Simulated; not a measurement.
# BiBO6: a trial structure relaxed, part 2 of 3

Aim: relax BiBO6 from this start, KAsF6 type (R-3m, No. 166), and see where it ends.

DFT PBE, scalar-relativistic, plane waves, PAW.

**4. The relaxation**

The input, input.yaml:

```yaml
crystal:
  lattice:
    - [3.1137516736, 1.7977253669, 2.30969857]
    - [-3.1137516736, 1.7977253669, 2.30969857]
    - [0.0, -3.5954507339, 2.30969857]
  atoms:
    - { symbol: B, position: [0.5, 0.5, 0.5] }
    - { symbol: Bi, position: [0.0, 0.0, 0.0] }
    - { symbol: O, position: [0.2296408042, 0.2296408042, 0.564061784] }
    - { symbol: O, position: [0.564061784, 0.2296408042, 0.2296408042] }
    - { symbol: O, position: [0.2296408042, 0.564061784, 0.2296408042] }
    - { symbol: O, position: [0.435938216, 0.7703591958, 0.7703591958] }
    - { symbol: O, position: [0.7703591958, 0.7703591958, 0.435938216] }
    - { symbol: O, position: [0.7703591958, 0.435938216, 0.7703591958] }
basis:
  ecutwfc: 420
kpoints:
  mp_grid: { grid: [12, 12, 12] }
hamiltonian:
  xc: pbe
scf:
  occupations: { method: gaussian, width: 0.1 }
output:
  forces: true
  stress: true
  eigenvalues: true
relax:
  adjacent_minimum: "off"
  f_tol: 0.01
  max_steps: 80
  cell: { stress_tol: 0.05 }
```

On the command line:

```sh
dft run input.yaml --threads 1 --pin off --max-ram 2560MiB --backend cpu --events-out ev --progress --plain --runs-dir out
```

Log:

```text
Warning: RAYON_NUM_THREADS=1 ignored (pool sized by the plan → 1); use --threads N
Engine: dft, x86_64-unknown-linux-gnu
Pseudopotentials: kind: paw
Pseudopotential: B, paw, valence charge 3, recommended cutoff 420 eV (normal), B.paw
Pseudopotential: Bi, paw, valence charge 15, recommended cutoff 420 eV (normal), Bi.paw
Pseudopotential: O, paw, valence charge 6, recommended cutoff 420 eV (normal), O.paw
Functional definition: PBE
  parameter kappa = 0.804
  parameter beta = 0.06672455060314922
  exchange = pbe_x(kappa = kappa, mu = beta*pi^2/3)
  correlation = pbe_c(beta = beta)
Crystal: 8 atoms, lattice volume = 77.574 Å³
Basis set: ecut = 420 eV, 1519 PW (Γ), exchange–correlation on 60×60×60 points (8 copies of the dense FFT grid, shifted against one another)
Bands: 35, of which v1, the nominal top of the filled ones, is band 27 counted from 1 (26 counted from 0)
Symmetry: 12 space group operations
Space group: R-3m (ITA 166), of the structure as read, at distance tolerance 4.3e-5 Å
k-points: 189 of 1728
Non-local potential: B, projectors of the file, l = 0: 2, l = 1: 2, l = 2: 1
Non-local potential: Bi, projectors of the file, l = 0: 2, l = 1: 2, l = 2: 2, l = 3: 2
Non-local potential: O, projectors of the file, l = 0: 2, l = 1: 2, l = 2: 1
PAW form: soft (Blöchl's): semilocal exchange-correlation on the pseudo side does not see the compensation charge
PAW one-centre angular grid: B, 110 points (default); XC on 64 Gauss nodes
PAW one-centre angular grid: Bi, 590 points (default); XC on 64 Gauss nodes
PAW one-centre angular grid: O, 110 points (default); XC on 64 Gauss nodes
Initial density: superposition of atomic densities (neutral atoms: chi_scale 0, normalization atom), corrected by the library's trained network
Initial wavefunctions: pseudopotential atomic-orbital guess
Functional: x = pbe(κ = 0.804, μ = 0.2195149727645171), c = pbe(β = 0.06672455060314922)
SCF iter   1: F=—  HF=-15942.562374 eV  |F-HF|=—  |Δ(HF+E_count)|=         —  Δρ=1.07e-2  dr2=3.40e-2  ethr=1.77e-3  ⟨swp⟩=6.0  Hψ=28633  notcnv=0  defer=92
preconditioner: auto → Kerker (q_TF=auto, 2.568 Å⁻¹)  [metal: Δε(μ)=0.012 eV  Ē_g=15.547 eV  σ=0.100 eV  W_gap=0.07  n_scr=24 (ndim 8)  ℏωp=31.0 eV  f_vac=0.000  D(μ)=2.11/eV (n_scr^D=18)]
SCF iter   2: F=—  HF=-15942.554955 eV  |F-HF|=—  |Δ(HF+E_count)|=   7.42e-3  Δρ=5.07e-3  dr2=9.83e-3  ethr=6.30e-5  ⟨swp⟩=1.0  Hψ=8156  notcnv=0  defer=150
SCF iter   3: F=—  HF=-15942.552839 eV  |F-HF|=—  |Δ(HF+E_count)|=   2.12e-3  Δρ=6.78e-4  dr2=4.95e-4  ethr=1.82e-5  ⟨swp⟩=2.4  Hψ=9736  notcnv=0  defer=150
SCF iter   4: F=—  HF=-15942.552801 eV  |F-HF|=—  |Δ(HF+E_count)|=   3.75e-5  Δρ=1.86e-4  dr2=4.62e-5  ethr=9.17e-7  ⟨swp⟩=2.7  Hψ=11590  notcnv=0  defer=150
SCF iter   5: F=—  HF=-15942.552432 eV  |F-HF|=—  |Δ(HF+E_count)|=   3.70e-4  Δρ=6.85e-5  dr2=4.04e-6  ethr=8.55e-8  ⟨swp⟩=2.7  Hψ=11347  notcnv=0  defer=150
SCF iter   6: F=—  HF=-15942.552432 eV  |F-HF|=—  |Δ(HF+E_count)|=   7.41e-7  Δρ=1.61e-5  dr2=2.02e-7  ethr=7.48e-9  ⟨swp⟩=2.9  Hψ=11487  notcnv=0  defer=150
SCF iter   7: F=-15942.552432 eV  HF=-15942.552432 eV  |F-HF|=1.58e-9  |Δ(HF+E_count)|=   1.98e-8  Δρ=4.25e-6  dr2=1.42e-8  ethr=1.85e-10  ⟨swp⟩=9.4  Hψ=27831  notcnv=0
SCF 1 converged in 7 iterations: F = -15942.552432 eV  dr2 = 1.42e-8
relax step   1: F+E_penalty+E_count = -15942.55243249 eV  Δ(F+E_penalty+E_count) = +0.000e0 eV  max|allowed force component| = 2.056e-2 eV/Å  Δτ_max = 0.0000 Å  P = +0.274 GPa  Ω = 77.574 Å³  (7 SCF iters, dr2 threshold 1.00e-7 eV, accepted)
Crystal: 8 atoms, lattice volume = 77.788 Å³
Initial density: handed on by an earlier stage of this run
Initial wavefunctions: those handed on with the density
iter 1 solved again at ethr=1.93e-7 eV; its pass at ethr=3.10e-3 eV (dr2=1.04e-4 eV) is discarded
SCF iter   1: F=—  HF=-15942.551760 eV  |F-HF|=—  |Δ(HF+E_count)|=         —  Δρ=7.03e-4  dr2=9.46e-5  ethr=1.93e-7  ⟨swp⟩=2.0  Hψ=33408  notcnv=0
preconditioner: auto → Kerker (q_TF=auto, 2.567 Å⁻¹)  [metal: Δε(μ)=0.007 eV  Ē_g=15.525 eV  σ=0.100 eV  W_gap=0.04  n_scr=24 (ndim 8)  ℏωp=30.9 eV  f_vac=0.000  D(μ)=2.16/eV (n_scr^D=18)]
SCF iter   2: F=—  HF=-15942.551370 eV  |F-HF|=—  |Δ(HF+E_count)|=   3.90e-4  Δρ=3.61e-4  dr2=3.03e-5  ethr=1.75e-7  ⟨swp⟩=1.0  Hψ=6615  notcnv=0
SCF iter   3: F=—  HF=-15942.551368 eV  |F-HF|=—  |Δ(HF+E_count)|=   1.96e-6  Δρ=3.81e-5  dr2=2.09e-6  ethr=5.61e-8  ⟨swp⟩=2.0  Hψ=11056  notcnv=0
iter 4 did not close the SCF: its close was put off for the readings that it lacked (scf_convergence_deferred on its scf_iter line)
SCF iter   4: F=-15942.551368 eV  HF=-15942.551368 eV  |F-HF|=4.49e-8  |Δ(HF+E_count)|=   1.76e-7  Δρ=1.28e-5  dr2=1.71e-7  ethr=3.87e-9  ⟨swp⟩=3.0  Hψ=12181  notcnv=0
iter 5 did not close the SCF: its close was put off for the readings that it lacked (scf_convergence_deferred on its scf_iter line)
SCF iter   5: F=-15942.551368 eV  HF=-15942.551368 eV  |F-HF|=4.86e-10  |Δ(HF+E_count)|=   7.88e-9  Δρ=3.61e-6  dr2=1.04e-8  ethr=3.17e-10  ⟨swp⟩=2.9  Hψ=11066  notcnv=0
SCF iter   6: F=-15942.551368 eV  HF=-15942.551368 eV  |F-HF|=9.64e-11  |Δ(HF+E_count)|=   2.58e-9  Δρ=7.48e-7  dr2=3.28e-10  ethr=1.92e-11  ⟨swp⟩=1.4  Hψ=19940  notcnv=0
SCF 2 converged in 6 iterations: F = -15942.551368 eV  dr2 = 3.28e-10
relax step   2: F+E_penalty+E_count = -15942.55136824 eV  Δ(F+E_penalty+E_count) = +1.064e-3 eV  max|allowed force component| = 7.385e-3 eV/Å  Δτ_max = 0.0025 Å  P = -0.080 GPa  Ω = 77.788 Å³  energy of the carried Pulay correction = -1.328e-3 eV  (6 SCF iters, dr2 threshold 3.80e-7 eV, accepted)
Crystal: 8 atoms, lattice volume = 77.727 Å³
iter 1 solved again at ethr=1.83e-8 eV; its pass at ethr=3.10e-3 eV (dr2=9.91e-6 eV) is discarded
SCF iter   1: F=—  HF=-15942.552180 eV  |F-HF|=—  |Δ(HF+E_count)|=         —  Δρ=2.17e-4  dr2=9.99e-6  ethr=1.83e-8  ⟨swp⟩=2.1  Hψ=32608  notcnv=0
preconditioner: auto → Kerker (q_TF=auto, 2.568 Å⁻¹)  [metal: Δε(μ)=0.007 eV  Ē_g=15.530 eV  σ=0.100 eV  W_gap=0.04  n_scr=24 (ndim 8)  ℏωp=31.0 eV  f_vac=0.000  D(μ)=2.16/eV (n_scr^D=18)]
SCF iter   2: F=—  HF=-15942.551801 eV  |F-HF|=—  |Δ(HF+E_count)|=   3.79e-4  Δρ=1.09e-4  dr2=3.17e-6  ethr=1.83e-8  ⟨swp⟩=1.0  Hψ=6615  notcnv=0
SCF iter   3: F=—  HF=-15942.551800 eV  |F-HF|=—  |Δ(HF+E_count)|=   6.78e-7  Δρ=1.33e-5  dr2=1.87e-7  ethr=5.87e-9  ⟨swp⟩=2.0  Hψ=11455  notcnv=0
iter 4 did not close the SCF: its close was put off for the readings that it lacked (scf_convergence_deferred on its scf_iter line)
SCF iter   4: F=-15942.551800 eV  HF=-15942.551800 eV  |F-HF|=3.31e-10  |Δ(HF+E_count)|=   2.02e-8  Δρ=4.10e-6  dr2=1.36e-8  ethr=3.46e-10  ⟨swp⟩=2.0  Hψ=11741  notcnv=0
iter 5 did not close the SCF: its close was put off for the readings that it lacked (scf_convergence_deferred on its scf_iter line)
SCF iter   5: F=-15942.551800 eV  HF=-15942.551800 eV  |F-HF|=2.33e-10  |Δ(HF+E_count)|=   2.73e-9  Δρ=1.03e-6  dr2=1.29e-9  ethr=2.52e-11  ⟨swp⟩=2.4  Hψ=10354  notcnv=0
SCF iter   6: F=-15942.551800 eV  HF=-15942.551800 eV  |F-HF|=3.64e-12  |Δ(HF+E_count)|=  2.16e-10  Δρ=2.62e-7  dr2=5.77e-11  ethr=2.39e-12  ⟨swp⟩=1.0  Hψ=16910  notcnv=0
SCF 3 converged in 6 iterations: F = -15942.551800 eV  dr2 = 5.77e-11
relax step   3: F+E_penalty+E_count = -15942.55180015 eV  Δ(F+E_penalty+E_count) = -4.319e-4 eV  max|allowed force component| = 2.117e-3 eV/Å  Δτ_max = 0.0006 Å  P = -0.006 GPa  Ω = 77.727 Å³  energy of the carried Pulay correction = -9.473e-4 eV  (6 SCF iters, dr2 threshold 9.56e-8 eV, accepted)
Initial wavefunctions: pseudopotential atomic-orbital guess (no wavefunctions were taken with the density)
iter 1 solved again at ethr=3.15e-8 eV; its pass at ethr=3.10e-3 eV (dr2=1.70e-5 eV) is discarded
SCF iter   1: F=—  HF=-15942.553037 eV  |F-HF|=—  |Δ(HF+E_count)|=         —  Δρ=1.85e-5  dr2=4.17e-8  ethr=3.15e-8  ⟨swp⟩=3.8  Hψ=49000  notcnv=0
SCF iter   2: F=—  HF=-15942.552665 eV  |F-HF|=—  |Δ(HF+E_count)|=   3.72e-4  Δρ=9.48e-6  dr2=8.90e-9  ethr=7.72e-11  ⟨swp⟩=2.8  Hψ=12188  notcnv=0
SCF iter   3: F=—  HF=-15942.552665 eV  |F-HF|=—  |Δ(HF+E_count)|=   1.92e-8  Δρ=2.04e-6  dr2=5.94e-10  ethr=1.65e-11  ⟨swp⟩=2.4  Hψ=10496  notcnv=0
iter 4 did not close the SCF: its close was put off for the readings that it lacked (scf_convergence_deferred on its scf_iter line)
SCF iter   4: F=-15942.552665 eV  HF=-15942.552665 eV  |F-HF|=5.46e-12  |Δ(HF+E_count)|=   1.06e-9  Δρ=1.53e-7  dr2=1.82e-11  ethr=1.10e-12  ⟨swp⟩=2.5  Hψ=10908  notcnv=0
iter 5 did not close the SCF: its close was put off for the readings that it lacked (scf_convergence_deferred on its scf_iter line)
SCF iter   5: F=-15942.552665 eV  HF=-15942.552665 eV  |F-HF|=1.82e-12  |Δ(HF+E_count)|=  3.64e-12  Δρ=3.89e-8  dr2=2.12e-12  ethr=1.00e-12  ⟨swp⟩=1.0  Hψ=6615  notcnv=0
iter 6 did not close the SCF: its close was put off for the readings that it lacked (scf_convergence_deferred on its scf_iter line)
SCF iter   6: F=-15942.552665 eV  HF=-15942.552665 eV  |F-HF|=3.64e-12  |Δ(HF+E_count)|=  5.46e-12  Δρ=9.65e-9  dr2=6.23e-14  ethr=1.00e-12  ⟨swp⟩=1.0  Hψ=6615  notcnv=0
iter 7 did not close the SCF: its close was put off for the readings that it lacked (scf_convergence_deferred on its scf_iter line)
SCF iter   7: F=-15942.552665 eV  HF=-15942.552665 eV  |F-HF|=0.00e0  |Δ(HF+E_count)|=  3.64e-12  Δρ=1.87e-9  dr2=2.53e-15  ethr=1.00e-12  ⟨swp⟩=1.0  Hψ=6615  notcnv=0
SCF iter   8: F=-15942.552665 eV  HF=-15942.552665 eV  |F-HF|=0.00e0  |Δ(HF+E_count)|=  1.82e-12  Δρ=5.61e-10  dr2=2.04e-16  ethr=1.00e-12  ⟨swp⟩=1.5  Hψ=14336  notcnv=0
SCF 4 converged in 8 iterations: F = -15942.552665 eV  dr2 = 2.04e-16
relax step   4: F+E_penalty+E_count = -15942.55266517 eV  Δ(F+E_penalty+E_count) = -8.650e-4 eV  max|allowed force component| = 2.212e-3 eV/Å  Δτ_max = 0.0000 Å  P = +0.014 GPa  Ω = 77.727 Å³  stress off target by 1.76e-1 GPa  SCF on the basis re-selected at this cell (its energy is not comparable with the rows above)  (8 SCF iters)
basis re-selected at this cell: Δ(F+E_penalty+E_count) = -8.650e-4 eV, ΔP = +0.020 GPa vs the last step (what re-selecting the basis moved, of the pressure what is left beyond the Pulay correction that the steps carried, after the strain that the cell walked since its last selection, with what the two solves' SCF thresholds leave and, on support functions, any second-order correction that the steps lacked; it is no measure of the basis error at this ecutwfc). This SCF's stress stands 1.76e-1 GPa from its target on what of the cell is left free (relax.cell.stress_tol is 5.00e-2 GPa) and its largest allowed force component is 2.21e-3 eV/Å (relax.f_tol is 1.00e-2 eV/Å): not within both, so this SCF does not close the relaxation
Crystal: 8 atoms, lattice volume = 77.746 Å³
iter 1 solved again at ethr=1.21e-8 eV; its pass at ethr=3.10e-3 eV (dr2=6.56e-6 eV) is discarded
SCF iter   1: F=—  HF=-15942.552896 eV  |F-HF|=—  |Δ(HF+E_count)|=         —  Δρ=1.62e-4  dr2=7.41e-6  ethr=1.21e-8  ⟨swp⟩=3.1  Hψ=36966  notcnv=0
preconditioner: auto → Kerker (q_TF=auto, 2.568 Å⁻¹)  [metal: Δε(μ)=0.007 eV  Ē_g=15.529 eV  σ=0.100 eV  W_gap=0.04  n_scr=24 (ndim 8)  ℏωp=30.9 eV  f_vac=0.000  D(μ)=2.16/eV (n_scr^D=18)]
SCF iter   2: F=—  HF=-15942.552515 eV  |F-HF|=—  |Δ(HF+E_count)|=   3.81e-4  Δρ=8.13e-5  dr2=2.16e-6  ethr=1.21e-8  ⟨swp⟩=1.9  Hψ=9024  notcnv=0
SCF iter   3: F=—  HF=-15942.552514 eV  |F-HF|=—  |Δ(HF+E_count)|=   5.79e-7  Δρ=1.01e-5  dr2=1.03e-7  ethr=4.00e-9  ⟨swp⟩=2.9  Hψ=12166  notcnv=0
iter 4 did not close the SCF: its close was put off for the readings that it lacked (scf_convergence_deferred on its scf_iter line)
SCF iter   4: F=-15942.552514 eV  HF=-15942.552514 eV  |F-HF|=1.87e-9  |Δ(HF+E_count)|=   2.41e-8  Δρ=3.04e-6  dr2=1.02e-8  ethr=1.91e-10  ⟨swp⟩=2.6  Hψ=11559  notcnv=0
iter 5 did not close the SCF: its close was put off for the readings that it lacked (scf_convergence_deferred on its scf_iter line)
SCF iter   5: F=-15942.552514 eV  HF=-15942.552514 eV  |F-HF|=8.73e-11  |Δ(HF+E_count)|=  5.82e-11  Δρ=7.84e-7  dr2=7.69e-10  ethr=1.90e-11  ⟨swp⟩=2.6  Hψ=12001  notcnv=0
SCF iter   6: F=-15942.552514 eV  HF=-15942.552514 eV  |F-HF|=1.27e-11  |Δ(HF+E_count)|=  1.67e-10  Δρ=1.95e-7  dr2=4.95e-11  ethr=1.42e-12  ⟨swp⟩=1.1  Hψ=18615  notcnv=0
SCF 5 converged in 6 iterations: F = -15942.552514 eV  dr2 = 4.95e-11
relax step   5: F+E_penalty+E_count = -15942.55251396 eV  Δ(F+E_penalty+E_count) = +1.512e-4 eV  max|allowed force component| = 4.907e-3 eV/Å  Δτ_max = 0.0003 Å  P = +0.001 GPa  Ω = 77.746 Å³  energy of the carried Pulay correction = -1.914e-4 eV  (6 SCF iters, dr2 threshold 7.78e-8 eV, accepted)
iter 1 solved again at ethr=3.06e-8 eV; its pass at ethr=3.10e-3 eV (dr2=1.65e-5 eV) is discarded
SCF iter   1: F=—  HF=-15942.553041 eV  |F-HF|=—  |Δ(HF+E_count)|=         —  Δρ=7.23e-5  dr2=8.86e-8  ethr=3.06e-8  ⟨swp⟩=3.9  Hψ=49013  notcnv=0
SCF iter   2: F=—  HF=-15942.552683 eV  |F-HF|=—  |Δ(HF+E_count)|=   3.58e-4  Δρ=3.67e-5  dr2=2.27e-8  ethr=1.64e-10  ⟨swp⟩=2.3  Hψ=11378  notcnv=0
SCF iter   3: F=—  HF=-15942.552692 eV  |F-HF|=—  |Δ(HF+E_count)|=   9.35e-6  Δρ=1.56e-6  dr2=2.89e-10  ethr=4.21e-11  ⟨swp⟩=2.8  Hψ=11322  notcnv=0
iter 4 did not close the SCF: its close was put off for the readings that it lacked (scf_convergence_deferred on its scf_iter line)
SCF iter   4: F=-15942.552692 eV  HF=-15942.552692 eV  |F-HF|=3.46e-11  |Δ(HF+E_count)|=   1.16e-8  Δρ=3.12e-7  dr2=2.67e-11  ethr=1.00e-12  ⟨swp⟩=2.4  Hψ=10869  notcnv=0
iter 5 did not close the SCF: its close was put off for the readings that it lacked (scf_convergence_deferred on its scf_iter line)
SCF iter   5: F=-15942.552692 eV  HF=-15942.552692 eV  |F-HF|=3.64e-12  |Δ(HF+E_count)|=  2.91e-11  Δρ=6.72e-8  dr2=2.87e-12  ethr=1.00e-12  ⟨swp⟩=1.0  Hψ=6615  notcnv=0
iter 6 did not close the SCF: its close was put off for the readings that it lacked (scf_convergence_deferred on its scf_iter line)
SCF iter   6: F=-15942.552692 eV  HF=-15942.552692 eV  |F-HF|=0.00e0  |Δ(HF+E_count)|=  3.64e-12  Δρ=2.05e-8  dr2=2.35e-13  ethr=1.00e-12  ⟨swp⟩=1.0  Hψ=6615  notcnv=0
iter 7 did not close the SCF: its close was put off for the readings that it lacked (scf_convergence_deferred on its scf_iter line)
SCF iter   7: F=-15942.552692 eV  HF=-15942.552692 eV  |F-HF|=5.46e-12  |Δ(HF+E_count)|=  1.82e-12  Δρ=1.02e-8  dr2=2.95e-14  ethr=1.00e-12  ⟨swp⟩=1.0  Hψ=6615  notcnv=0
SCF iter   8: F=-15942.552692 eV  HF=-15942.552692 eV  |F-HF|=3.64e-12  |Δ(HF+E_count)|=  5.46e-12  Δρ=1.65e-9  dr2=1.07e-15  ethr=1.00e-12  ⟨swp⟩=1.6  Hψ=14928  notcnv=0
SCF 6 converged in 8 iterations: F = -15942.552692 eV  dr2 = 1.07e-15
relax step   6: F+E_penalty+E_count = -15942.55269204 eV  Δ(F+E_penalty+E_count) = -1.781e-4 eV  max|allowed force component| = 4.922e-3 eV/Å  Δτ_max = 0.0000 Å  P = +0.003 GPa  Ω = 77.746 Å³  stress off target by 4.02e-2 GPa  SCF on the basis re-selected at this cell (its energy is not comparable with the rows above)  (8 SCF iters)
basis re-selected at this cell: Δ(F+E_penalty+E_count) = -1.781e-4 eV, ΔP = +0.003 GPa vs the last step (what re-selecting the basis moved, of the pressure what is left beyond the Pulay correction that the steps carried, after the strain that the cell walked since its last selection, with what the two solves' SCF thresholds leave and, on support functions, any second-order correction that the steps lacked; it is no measure of the basis error at this ecutwfc). This SCF's stress stands 4.02e-2 GPa from its target on what of the cell is left free (relax.cell.stress_tol is 5.00e-2 GPa) and its largest allowed force component is 4.92e-3 eV/Å (relax.f_tol is 1.00e-2 eV/Å): within both
SCF converged after 8 iterations
Free energy (F): -15942.552692 eV
Harris-Foulkes:  -15942.552692 eV  (|F-HF|=3.64e-12)
Internal energy: -15942.541907 eV  (E = F + TS)
E sigma→0 (E₀):  -15942.547299 eV
Entropy (-TS):   -0.010785 eV (-1.348 meV/atom)
Fermi energy:    8.419103 eV
--- Per-component energies (eV) ---
  E_band       = -95.469505
  E_kinetic    = 1379.125949
  E_local      = -2943.737755  (includes V_loc(G=0)·N_el)
  E_nonlocal   = 866.648527
  E_hartree    = 919.275050
  E_xc         = -619.239246
  E_vxc        = -738.181824  (∫ρ·V_xc dr)
  E_paw        = -11684.862411  (= ΣΔE_a)
  E_vpaw       = -497.887715  (= ΣTr[D̂ρ^β])
  E_aug_tail   = 0.013212  (compensation charges beyond the density's cutoff)
  E_ewald      = -3859.765233
  E_smearing   = -0.010785  (= −TS)
  E_closure    = 0.000000  (closes the sum)
  Σ components = -15942.552692   (vs F -15942.552692, Δ=0.00e0)
--- Forces (eV/Å), atoms counted from 1 ---
  atom   1  B      0.00000000     0.00000000     0.00000000
  atom   2  Bi     0.00000000     0.00000000     0.00000000
  atom   3  O     -0.00000000    -0.00492167    -0.00008766
  atom   4  O      0.00426229     0.00246084    -0.00008766
  atom   5  O     -0.00426229     0.00246084    -0.00008766
  atom   6  O     -0.00426229    -0.00246084     0.00008766
  atom   7  O      0.00000000     0.00492167     0.00008766
  atom   8  O      0.00426229    -0.00246084     0.00008766
  max |Σ_I F_I| component: 1.96e-17 eV/Å
--- Stress (GPa, compression-positive) ---
       -0.014881       0.000000       0.000000
        0.000000      -0.014881      -0.000000
        0.000000      -0.000000       0.040247
  P = ⅓ Tr σ = 0.0035 GPa (0.035 kbar)
--- Band table (eV; the first three rows and the last of 189) ---
  k-point 0: bands = ["-13.8839", "-13.8751", "-13.8751", "-13.8248", "-13.8248", "-12.4458", "-10.0329", "-8.8425", "-8.8425", "-7.7348", "-7.7348", "-2.3772", "3.2055", "3.2055", "3.4249", "4.0312", "4.2497", "4.2497", "4.5606", "5.3611", "5.3611", "6.0087", "6.1115", "6.3569", "6.3569", "7.8900", "7.8900", "8.5108", "8.5108", "9.8247", "12.4153", "15.7493", "15.7493", "19.3714", "20.8747"]
  k-point 1: bands = ["-13.8862", "-13.8752", "-13.8725", "-13.8262", "-13.8253", "-12.4191", "-10.0520", "-8.8818", "-8.8251", "-7.7529", "-7.7190", "-2.3122", "2.9307", "3.1590", "3.3692", "4.1175", "4.2909", "4.3450", "4.4300", "5.2172", "5.5111", "6.0605", "6.1104", "6.4395", "6.6055", "7.7756", "7.8555", "8.5557", "8.5850", "9.7910", "12.4312", "15.6667", "15.7582", "19.4222", "20.9097"]
  k-point 2: bands = ["-13.8930", "-13.8756", "-13.8657", "-13.8291", "-13.8265", "-12.3411", "-10.1193", "-8.9680", "-8.7742", "-7.8059", "-7.6862", "-2.1258", "2.4063", "3.0657", "3.2358", "4.1293", "4.1376", "4.2981", "4.6414", "5.0204", "5.8544", "6.1614", "6.2733", "6.6277", "7.0039", "7.5307", "7.8005", "8.6533", "8.7213", "9.6916", "12.4869", "15.4461", "15.7832", "19.5305", "20.6190"]
  k-point 188: bands = ["-14.0075", "-13.8687", "-13.8687", "-13.8031", "-13.8031", "-11.2289", "-10.4592", "-8.6410", "-8.6410", "-8.5842", "-8.5842", "-2.4438", "0.8350", "3.4001", "4.1245", "4.1245", "4.1970", "4.3968", "4.3968", "5.9969", "5.9969", "6.6240", "6.6240", "7.2171", "7.4941", "7.4941", "7.8000", "8.4709", "8.4709", "9.4902", "13.9036", "15.1722", "15.1722", "19.0641", "20.9604"]
--- Relaxed structure (4 steps of the walk, 4 accepted, 2 SCFs on fresh bases) ---
  F+E_penalty+E_count = -15942.55269204 eV   max|allowed force component| = 4.922e-3 eV/Å   (the final SCF, on the basis selected at the relaxed cell)
  cell:  # Å, volume = 77.7461 Å³
    - [3.115885699169304, 1.798957447162822, 2.311664474971488]
    - [-3.115885699169304, 1.798957447162822, 2.311664474971488]
    - [1.3461114813962621e-34, -3.5979148943756867, 2.311664474932545]
  atoms:
    - { symbol: B, position: [0.5, 0.5, 0.5] }
    - { symbol: Bi, position: [-1.661047487974615e-20, -1.688250458411786e-20, -1.3448304847735582e-20] }
    - { symbol: O, position: [0.22993576383955444, 0.22993576383955444, 0.5644628305981886] }
    - { symbol: O, position: [0.5644628305981887, 0.22993576383955447, 0.22993576383955444] }
    - { symbol: O, position: [0.22993576383955447, 0.5644628305981887, 0.22993576383955444] }
    - { symbol: O, position: [0.43553716940181136, 0.7700642361604457, 0.7700642361604456] }
    - { symbol: O, position: [0.7700642361604455, 0.7700642361604455, 0.43553716940181136] }
    - { symbol: O, position: [0.7700642361604457, 0.43553716940181136, 0.7700642361604456] }
```

It took 1.9 min on 1 thread of Intel Xeon Platinum 8488C (Sapphire Rapids), shared host; peak memory 0.69 GiB.

The steps of the relaxation:

```
step  energy from step 1 (eV/cell)  largest force component (eV/Å)  pressure (GPa)  volume (Å³)
   1                        0.0000                          0.0206            0.27        77.57
   2                        0.0011                          0.0074           -0.08        77.79
   3                        0.0006                          0.0021           -0.01        77.73
   4                       -0.0002                          0.0022            0.01        77.73
   5                       -0.0001                          0.0049            0.00        77.75
   6                       -0.0003                          0.0049            0.00        77.75
```

Step 1 is the start. Steps 4, 6 each repeat the geometry before them on a plane-wave basis chosen anew, so the energy can jump there without any move.

Lengths and angles in the start's conventional setting:

|  | before | after | change |
| --- | --- | --- | --- |
| a (Å) | 6.228 | 6.232 | +0.1 % |
| b (Å) | 6.228 | 6.232 | +0.1 % |
| c (Å) | 6.929 | 6.935 | +0.1 % |
| volume (Å³/atom) | 9.70 | 9.72 | +0.2 % |
| shortest distance (Å) | 1.630 | 1.630 | 0.0 % |
| space group (0.01 Å) | R-3m | R-3m | same |

The run keeps the 12 symmetry operations of the start, so it could not have lowered the symmetry.

[end of part 2 of 3]
